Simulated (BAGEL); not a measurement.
# HF/def2-SVP (density fitting with qzvpp-jkfit) run of TiNH2Cl3 (SMILES [NH2][Ti]([Cl])([Cl])[Cl])

Aim: the energy change on altering one bond length of TiNH2Cl3 at HF/def2-SVP (density fitting with qzvpp-jkfit), from 2 runs. 

The calculation is run with BAGEL 1.2.2.

### Step 1. Starting point

TiNH2Cl3 has 7 atoms, charge 0, and is taken as a singlet. As SMILES, `[NH2][Ti]([Cl])([Cl])[Cl]`. The coordinates come from a PBE0-D4/def2-TZVP relaxation.

Bond lengths: N1–Ti2 1.838 Å, Ti2–Cl3 2.181 Å, Ti2–Cl4 2.192 Å, Ti2–Cl5 2.181 Å, N1–H6 1.012 Å, N1–H7 1.012 Å. Angles: N1–Ti2–Cl3 107.1°, N1–Ti2–Cl4 109.3°, N1–Ti2–Cl5 107.2°, Cl3–Ti2–Cl4 109.6°, Cl3–Ti2–Cl5 114.1°, Cl4–Ti2–Cl5 109.4°, Ti2–N1–H6 124.2°, Ti2–N1–H7 124.2°, H6–N1–H7 111.5°.

### Step 2. The energy at HF/def2-SVP (density fitting with qzvpp-jkfit)

Contents of job.json:

```json
{ "bagel": [

{
  "title": "molecule",
  "basis": "svp",
  "df_basis": "qzvpp-jkfit",
  "angstrom": true,
  "geometry": [
    { "atom": "N", "xyz": [      -0.676400,       0.479600,       0.813100 ] },
    { "atom": "Ti", "xyz": [       0.416000,      -0.273300,      -0.459100 ] },
    { "atom": "Cl", "xyz": [       1.922500,      -1.442100,       0.599700 ] },
    { "atom": "Cl", "xyz": [      -0.771400,      -1.594700,      -1.742800 ] },
    { "atom": "Cl", "xyz": [       1.232300,       1.358700,      -1.654500 ] },
    { "atom": "H", "xyz": [      -1.200200,       1.334700,       0.679200 ] },
    { "atom": "H", "xyz": [      -0.861700,       0.068900,       1.718900 ] }
  ]
},

{
  "title": "hf"
},

{
  "title": "print",
  "file": "orbitals.molden",
  "orbitals": true
}

]}
```

The run is started by

```console
$ BAGEL_NUM_THREADS=1 BAGEL job.json > job.out
```

The log of the run:

```text
* using 1 threads per process

  ===============================================================
  ===============================================================

  *** Geometry ***

  { "atom" : "N", "xyz" : [     -1.278211,      0.906313,      1.536536 ] },
  { "atom" : "Ti", "xyz" : [      0.786126,     -0.516462,     -0.867573 ] },
  { "atom" : "Cl", "xyz" : [      3.632998,     -2.725174,      1.133269 ] },
  { "atom" : "Cl", "xyz" : [     -1.457735,     -3.013546,     -3.293415 ] },
  { "atom" : "Cl", "xyz" : [      2.328710,      2.567571,     -3.126552 ] },
  { "atom" : "H", "xyz" : [     -2.268049,      2.522217,      1.283502 ] },
  { "atom" : "H", "xyz" : [     -1.628377,      0.130202,      3.248250 ] },

  Number of auxiliary basis functions:      761

  Since a DF basis is specified, we compute 2- and 3-index integrals:
    o Being stored without compression. Storage requirement is 0.072 GB

  Number of basis functions:      109
  Number of electrons      :       82

    * METHOD: MOLECULE                             0.50

  *** RHF ***

  === Nuclear Repulsion ===
   532.6293890790

      * DIIS with orbital gradients will be used.

  === RHF iteration (svp) ===
      0      -2281.73548668          0.01790120           0.25
      1      -2280.84827679          0.04436344           0.21
      2      -2282.12965145          0.00354457           0.20
      3      -2282.13921529          0.00103245           0.21
      4      -2282.14054919          0.00038796           0.21
      5      -2282.14077194          0.00010008           0.23
      6      -2282.14080904          0.00004219           0.22
      7      -2282.14081733          0.00002318           0.21
      8      -2282.14081955          0.00000686           0.21
      9      -2282.14081975          0.00000271           0.21
     10      -2282.14081978          0.00000139           0.20
     11      -2282.14081979          0.00000066           0.21
     12      -2282.14081979          0.00000030           0.22
     13      -2282.14081979          0.00000013           0.21
     14      -2282.14081979          0.00000007           0.21
     15      -2282.14081979          0.00000004           0.21
     16      -2282.14081979          0.00000002           0.21
     17      -2282.14081979          0.00000001           0.21
    * SCF iteration converged.

    * Permanent dipole moment:
           (    0.703024,    -0.558569,    -0.917271) a.u.

    * METHOD: HF                                   4.21

    * METHOD: PRINT                                0.01

  ===============================================================
```

It took 5.1 s on 1 thread of Intel Xeon 6975P-C (Granite Rapids), shared host; peak memory 0.28 GiB.

### Step 3. The distorted shape

Contents of input.json:

```json
{ "bagel" : [

{
  "title" : "molecule",
  "basis" : "svp",
  "df_basis" : "qzvpp-jkfit",
  "angstrom" : "true",
  "geometry" : [
    { "atom" : "N", "xyz" : [   -0.798855,    0.234781,    0.992424 ] },
    { "atom" : "Ti", "xyz" : [    0.293545,   -0.518119,   -0.279776 ] },
    { "atom" : "Cl", "xyz" : [    1.800045,   -1.686919,    0.779024 ] },
    { "atom" : "Cl", "xyz" : [   -0.893855,   -1.839519,   -1.563476 ] },
    { "atom" : "Cl", "xyz" : [    1.232300,    1.358700,   -1.654500 ] },
    { "atom" : "H", "xyz" : [   -1.322655,    1.089881,    0.858524 ] },
    { "atom" : "H", "xyz" : [   -0.984155,   -0.175919,    1.898224 ] }
  ]
},
{ "title" : "hf" },
{ "title" : "print", "file" : "orbitals.molden", "orbitals" : "true" }

]}
```

The run is started by

```console
$ BAGEL_NUM_THREADS=1 BAGEL input.json > input.out
```

The log of the run:

```text
* using 1 threads per process

  ===============================================================
  ===============================================================

  *** Geometry ***

  { "atom" : "N", "xyz" : [     -1.509617,      0.443672,      1.875410 ] },
  { "atom" : "Ti", "xyz" : [      0.554720,     -0.979103,     -0.528700 ] },
  { "atom" : "Cl", "xyz" : [      3.401592,     -3.187815,      1.472142 ] },
  { "atom" : "Cl", "xyz" : [     -1.689141,     -3.476187,     -2.954541 ] },
  { "atom" : "Cl", "xyz" : [      2.328710,      2.567571,     -3.126552 ] },
  { "atom" : "H", "xyz" : [     -2.499456,      2.059577,      1.622375 ] },
  { "atom" : "H", "xyz" : [     -1.859783,     -0.332439,      3.587123 ] },

  Number of auxiliary basis functions:      761

  Since a DF basis is specified, we compute 2- and 3-index integrals:
    o Being stored without compression. Storage requirement is 0.072 GB

  Number of basis functions:      109
  Number of electrons      :       82

    * METHOD: MOLECULE                             0.50

  *** RHF ***

  === Nuclear Repulsion ===
   512.9669313970

      * DIIS with orbital gradients will be used.

  === RHF iteration (svp) ===
      0      -2281.67913488          0.01807187           0.28
      1      -2280.09118150          0.05654689           0.22
      2      -2282.09942220          0.00518541           0.21
      3      -2282.11950558          0.00131267           0.21
      4      -2282.12171420          0.00045103           0.21
      5      -2282.12201684          0.00012468           0.24
      6      -2282.12207079          0.00004923           0.22
      7      -2282.12208197          0.00002670           0.21
      8      -2282.12208541          0.00001026           0.22
      9      -2282.12208573          0.00000502           0.21
     10      -2282.12208582          0.00000250           0.21
     11      -2282.12208584          0.00000099           0.21
     12      -2282.12208585          0.00000048           0.23
     13      -2282.12208585          0.00000020           0.21
     14      -2282.12208585          0.00000011           0.21
     15      -2282.12208585          0.00000006           0.21
     16      -2282.12208585          0.00000003           0.21
     17      -2282.12208585          0.00000002           0.21
     18      -2282.12208585          0.00000001           0.21
    * SCF iteration converged.

    * Permanent dipole moment:
           (    1.023867,     0.049529,    -1.372735) a.u.

    * METHOD: HF                                   4.55

    * METHOD: PRINT                                0.01

  ===============================================================
```

It took 5.4 s on 1 thread of Intel Xeon 6975P-C (Granite Rapids), shared host; peak memory 0.28 GiB.

### Step 4. What came out

At HF/def2-SVP (density fitting with qzvpp-jkfit):

| quantity | value |
| --- | --- |
| first shape: total energy | -2282.14082 Eh |
| first shape: dipole moment | 3.26 D |
| first shape: HOMO energy | -11.75 eV |
| first shape: LUMO energy | 0.79 eV |
| first shape: HOMO–LUMO gap | 12.55 eV |
| distorted shape: total energy | -2282.12209 Eh |
| distorted shape: dipole moment | 4.35 D |
| distorted shape: HOMO energy | -11.64 eV |
| distorted shape: LUMO energy | 0.16 eV |
| distorted shape: HOMO–LUMO gap | 11.79 eV |
| energy change with the Ti2–Cl5 bond stretched from 2.181 to 2.509 Å | 0.510 eV |

In words: With the Ti2–Cl5 bond stretched from 2.181 to 2.509 Å the energy rises by 0.51 eV (11.8 kcal/mol). The first shape isn't relaxed at this level, so the change isn't measured from a minimum.
